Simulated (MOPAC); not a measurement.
# ZnHSBr (SMILES [SH][Zn][Br]) at PM7-

What is the vertical ionisation energy of ZnHSBr at PM7-? 

The results are computed with MOPAC 23.2.5.

2 further runs of the same task are left out: 2 set aside as unsound or not needed.

## (1) Starting point

The species is ZnHSBr (4 atoms), meant as a singlet with charge 0. As SMILES, `[SH][Zn][Br]`. The shape was relaxed beforehand at PM7-.

Bond lengths: S1–Zn2 2.108 Å, Zn2–Br3 2.210 Å, S1–H4 1.342 Å. Angles: S1–Zn2–Br3 179.6°, Zn2–S1–H4 101.2°.

## (2) The harmonic vibrations at PM7-

File brhszn.mop:

```
PM7- CHARGE=0 THERMO(200,600,200) FORCE THREADS=1 AUX(PRECISION=6)
BrHSZn

S     -0.746449 +1     1.091612 +1    -0.865816 +1
Zn     0.025591 +1    -0.646029 +1     0.044035 +1
Br     0.826160 +1    -2.476911 +1     0.989070 +1
H     -0.083852 +1     2.050375 +1    -0.199548 +1
```

Run with:

```bash
$ mopac brhszn.mop
```

brhszn.out:

```text
MOPAC v23.2.5
PM7- CALCULATION RESULTS
[...]
           Empirical Formula: H S Zn Br  =     4 atoms
      MOLECULAR POINT GROUP   :   Cs
[...]
 DIPOLE           X         Y         Z       TOTAL
 POINT-CHG.    -0.539    -1.165    -0.010     1.284
 HYBRID        -0.193    -0.139    -0.001     0.238
 SUM           -0.732    -1.304    -0.011     1.496
          GRADIENT NORM =   0.03491
[...]
          ZERO POINT ENERGY       5.660 KCAL/MOL
[...]
 FREQUENCY            73.25         S 1 -- Zn2         +90.7% (342.1%)      0.0%
[...]
 FREQUENCY            76.22         S 1 -- Zn2         +57.6% ( 88.8%)      0.0%
[...]
 FREQUENCY           236.44         Zn2 -- Br3         +46.5% ( 95.4%)    100.0%
[...]
 FREQUENCY           414.65         S 1 -- Zn2         +60.6% ( 97.0%)    100.0%
[...]
 FREQUENCY           626.92         S 1 -- H 4         +98.2% ( 99.3%)      0.7%
[...]
 FREQUENCY          2532.01         S 1 -- H 4         +99.9% (100.0%)    100.0%
[...]
   TEMP. (K)   PARTITION FUNCTION   H.O.F.    ENTHALPY  HEAT CAPACITY ENTROPY
                                   KCAL/MOL   CAL/MOLE    CAL/K/MOL  CAL/K/MOL
 298.00  VIB.     0.1946D+02                  1577.1174     8.1303    11.1913
         ROT.     0.4724D+05                   888.2803     2.9808    24.3691
         INT.     0.9194D+06                  2465.3977    11.1112    35.5604
         TRA.     0.2303D+28                  1480.4672     4.9680    41.4404
         TOT.                      -21.426    3945.8649    16.0792    77.0008
 200.00  VIB.     0.7535D+01                   834.3621     6.8982     8.1852
         ROT.     0.2597D+05                   596.1613     2.9808    23.1805
[...]
           FORCE CONSTANT IN CARTESIAN COORDINATES (Millidynes/A)
    ATOM   CHEMICAL       X               Y               Z
   NUMBER   SYMBOL  FORCE CONSTANT  FORCE CONSTANT  FORCE CONSTANT
      1       S        2.145072        3.686028        0.036501
      2      Zn        3.619953        0.229573        0.130057
      3      Br        1.694279        0.030494        0.031559
      4       H        0.368517        3.545776        0.003697
[...]
 * JOB ENDED NORMALLY *
[...]
```

It took 0.14 s on 1 thread of Arm Neoverse N1, shared host.

## (3) The doublet cation: a single-point energy at PM7-

File input.mop:

```
PM7- DOUBLET CHARGE=1 DISP 1SCF THREADS=1 AUX(PRECISION=6)
PM7- energy

S     -0.746449 +1     1.091612 +1    -0.865816 +1
Zn     0.025591 +1    -0.646029 +1     0.044035 +1
Br     0.826160 +1    -2.476911 +1     0.989070 +1
H     -0.083852 +1     2.050375 +1    -0.199548 +1
```

Run with:

```bash
$ mopac input.mop
```

input.out:

```text
MOPAC v23.2.5
PM7- CALCULATION RESULTS
[...]
           Empirical Formula: H S Zn Br  =     4 atoms
      MOLECULAR POINT GROUP   :   Cs
[...]
     SCF FIELD WAS ACHIEVED
[...]
                              SUM =        188.19636 KCAL/MOL = FINAL HEAT OF FORMATION
          TOTAL ENERGY            =       -433.00401 EV
          ELECTRONIC ENERGY       =       -780.95564 EV
          CORE-CORE REPULSION     =        347.95163 EV
          COSMO AREA              =        113.06 SQUARE ANGSTROMS
          COSMO VOLUME            =         92.07 CUBIC ANGSTROMS
          IONIZATION POTENTIAL    =         13.739052 EV
          ALPHA SOMO LUMO (EV)    =        -13.743 -7.721
          BETA  SOMO LUMO (EV)    =        -13.739 -8.830
          NO. OF ALPHA ELECTRONS  =          8
          NO. OF BETA  ELECTRONS  =          7
          MOLECULAR WEIGHT        =        178.3519         POINT GROUP:  Cs
[...]
                             CARTESIAN COORDINATES
   1    S       -0.746449000     1.091612000    -0.865816000
   2   Zn        0.025591000    -0.646029000     0.044035000
   3   Br        0.826160000    -2.476911000     0.989070000
   4    H       -0.083852000     2.050375000    -0.199548000
           Empirical Formula: H S Zn Br  =     4 atoms
      MOLECULAR POINT GROUP   :   Cs
[...]
              NET ATOMIC CHARGES AND DIPOLE CONTRIBUTIONS
  ATOM NO.   TYPE          CHARGE      No. of ELECS.   s-Pop       p-Pop       d-Pop
    1          S           0.356145        5.6439     1.83803     3.65932     0.14650
    2         Zn           0.748086        1.2519     0.90770     0.34421
    3         Br          -0.255455        7.2555     1.91713     5.33714     0.00118
    4          H           0.151225        0.8488     0.84878
 DIPOLE           X         Y         Z       TOTAL
 POINT-CHG.    -3.436     9.544    -4.134    10.954
 HYBRID        -0.125     0.738    -0.168     0.767
 SUM           -3.560    10.282    -4.303    11.700
[...]
                    (S**2)  =    0.783191
[...]
 * JOB ENDED NORMALLY *
[...]
```

It took 0.04 s on 1 thread of Arm Neoverse N1, shared host.

## (4) Results

Level: PM7-.

| quantity | value |
| --- | --- |
| run 2, PM7-: heat of formation | -21.4 kcal/mol |
| run 2, PM7-: lowest harmonic wavenumber | 73 cm⁻¹ |
| run 2, PM7-: highest harmonic wavenumber | 2532 cm⁻¹ |
| run 2, PM7-: zero-point energy | 23.7 kJ/mol |
| doublet cation: total energy | -15.91260 Eh |
| doublet cation: HOMO energy (over α and β) | -13.74 eV |
| doublet cation: LUMO energy (over α and β) | -8.83 eV |
| doublet cation: heat of formation | 188.2 kcal/mol |
| doublet cation: ⟨S²⟩ | 0.783 |
| vertical ionisation energy (to the doublet cation) | 9.090 eV |

What this shows: Removing an electron at fixed nuclei costs 9.09 eV (210 kcal/mol). All 6 modes (run 2, PM7-) are real, so the shape is a minimum at this level.
